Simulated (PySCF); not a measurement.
**One shape, several levels: C2H10BN (B(NHMe2)H3)**

We compute a comparison of 3 runs (HF/ANO-RCC-MB, HF/ANO-RCC-VDZ, HF/ANO-RCC-VDZP) of C2H10BN (B(NHMe2)H3). Input form: a Python script.

Program for the calculation: PySCF 2.14.0.

## (1) The molecule

The species is C2H10BN (14 atoms), meant as a singlet with charge 0. SMILES: `[H]B([H])([H])<-N(C)C`. Geometry: relaxed at GFN2-xTB.

Bond lengths: B1–N2 1.645 Å, N2–C3 1.457 Å, N2–C4 1.457 Å, N2–H5 1.016 Å, C3–H6 1.087 Å, C3–H7 1.089 Å, C3–H8 1.094 Å, C4–H9 1.094 Å, C4–H10 1.087 Å, C4–H11 1.089 Å, B1–H12 1.193 Å, B1–H13 1.193 Å, B1–H14 1.191 Å. Some angles: B1–N2–C3 111.9°, B1–N2–C4 111.8°, C3–N2–C4 111.3°, B1–N2–H5 103.5°, C3–N2–H5 109.0°, C4–N2–H5 108.9°, N2–B1–H12 105.7°, N2–B1–H13 105.6°, N2–B1–H14 106.5°, N2–C3–H6 109.5°.

## (2) The energy at HF/ANO-RCC-MB (sfX2C) (run 1)

Contents of job.py:

```python
from pyscf import gto, scf

system = gto.M(
    atom='''
B      0.304718     0.577746    -2.809210
N      0.312032     0.586609     0.299522
C      1.776721    -1.503617     1.329762
C     -2.241253     0.622892     1.327778
H      1.184820     2.238891     0.741472
H      3.687574    -1.435304     0.579541
H      0.914344    -3.271040     0.726505
H      1.842275    -1.446264     3.395932
H     -2.232579     0.729453     3.393249
H     -3.263292     2.230916     0.560417
H     -3.211231    -1.094095     0.741321
H      2.472253     0.633757    -3.425393
H     -0.805515     2.442906    -3.419119
H     -0.740924    -1.312831    -3.441739
''',
    verbose=3,
    basis='ano-rcc-mb',
    spin=0,
    max_memory=1860,
    unit='bohr',
    charge=0,
)

mf = scf.RHF(system)
mf = mf.x2c()
mf.conv_tol = 1e-10
mf.kernel()
if not mf.converged:
    mf = mf.newton().run(mf.mo_coeff, mf.mo_occ)

energy = mf.e_tot
print(f'total energy: {energy:.8f} hartree')
```

The run is started by

```console
$ OMP_NUM_THREADS=1 python job.py
```

Log:

```text
converged SCF energy = -160.539179642728
total energy: -160.53917964 hartree
```

Run time: 6.3 s. Hardware: 1 thread of Arm Neoverse V1, shared host; peak memory 0.14 GiB.

## (3) A single-point energy at HF/ANO-RCC-VDZ (sfX2C) (run 2)

Contents of calc.py:

```python
# B(NHMe2)H3
from pyscf import gto

system = gto.M(
    atom='''
B      0.304718     0.577746    -2.809210
N      0.312032     0.586609     0.299522
C      1.776721    -1.503617     1.329762
C     -2.241253     0.622892     1.327778
H      1.184820     2.238891     0.741472
H      3.687574    -1.435304     0.579541
H      0.914344    -3.271040     0.726505
H      1.842275    -1.446264     3.395932
H     -2.232579     0.729453     3.393249
H     -3.263292     2.230916     0.560417
H     -3.211231    -1.094095     0.741321
H      2.472253     0.633757    -3.425393
H     -0.805515     2.442906    -3.419119
H     -0.740924    -1.312831    -3.441739
''',
    max_memory=1860,
    basis='ano-rcc-vdz',
    verbose=3,
    unit='bohr',
)

calc0 = system.RHF()
calc0 = calc0.sfx2c1e()
calc0.conv_tol = 1e-10
calc0.kernel()
if not calc0.converged:
    calc0 = calc0.newton().run(calc0.mo_coeff, calc0.mo_occ)

e_final = calc0.e_tot
print('Final energy', e_final)
```

The run is started by

```console
$ OMP_NUM_THREADS=1 python calc.py
```

Log:

```text
converged SCF energy = -160.696365298421
Final energy -160.69636529842117
```

Run time: 6.9 s. Hardware: 1 thread of Arm Neoverse V1, shared host; peak memory 0.16 GiB.

## (4) A single-point energy at HF/ANO-RCC-VDZP (sfX2C) (run 3)

Contents of input.py:

```python
from pyscf import gto

molecule = gto.M(
    atom='''
B      0.161250     0.305730    -1.486570
N      0.165120     0.310420     0.158500
C      0.940200    -0.795680     0.703680
C     -1.186020     0.329620     0.702630
H      0.626980     1.184770     0.392370
H      1.951380    -0.759530     0.306680
H      0.483850    -1.730960     0.384450
H      0.974890    -0.765330     1.797050
H     -1.181430     0.386010     1.795630
H     -1.726860     1.180550     0.296560
H     -1.699310    -0.578970     0.392290
H      1.308260     0.335370    -1.812640
H     -0.426260     1.292730    -1.809320
H     -0.392080    -0.694720    -1.821290
''',
    charge=0,
    max_memory=1860,
    basis='ano-rcc-vdzp',
    verbose=3,
)

calc0 = molecule.RHF()
calc0 = calc0.sfx2c1e()
calc0.conv_tol = 1e-10
calc0.kernel()
if not calc0.converged:
    calc0 = calc0.newton().run(calc0.mo_coeff, calc0.mo_occ)

e_tot = calc0.e_tot
print('Final energy', e_tot)
```

The run is started by

```console
$ OMP_NUM_THREADS=1 python input.py
```

Log:

```text
converged SCF energy = -160.794025989026
Final energy -160.79402598902595
```

Wall time 41 s (1 thread of Arm Neoverse V1, shared host); peak memory 0.33 GiB.

## (5) All runs side by side

| run | level | energy (Eh) | dipole moment (D) | HOMO energy (eV) | LUMO energy (eV) | wall time |
| --- | --- | --- | --- | --- | --- | --- |
| 1 | HF/ANO-RCC-MB (sfX2C) | -160.539180 | 5.76 | -11.93 | 9.72 | 6.3 s |
| 2 | HF/ANO-RCC-VDZ (sfX2C) | -160.696365 | 5.59 | -11.09 | 2.00 | 6.9 s |
| 3 | HF/ANO-RCC-VDZP (sfX2C) | -160.794026 | 5.25 | -11.11 | 1.98 | 41 s |

## (6) Results

```
            quantity          value
 run 3: total energy  -160.79403 Eh
run 3: dipole moment         5.25 D
  run 3: HOMO energy      -11.11 eV
  run 3: LUMO energy        1.98 eV
run 3: HOMO–LUMO gap       13.08 eV
```

**Reading.** The dipole moment (its size) runs from 5.25 D (HF/ANO-RCC-VDZP) to 5.76 D (HF/ANO-RCC-MB). The HOMO–LUMO gap runs from 13.08 eV (HF/ANO-RCC-VDZP) to 21.65 eV (HF/ANO-RCC-MB). In run 1 the basis is minimal, so the values are rough. All runs together took 54 s, the longest 41 s.
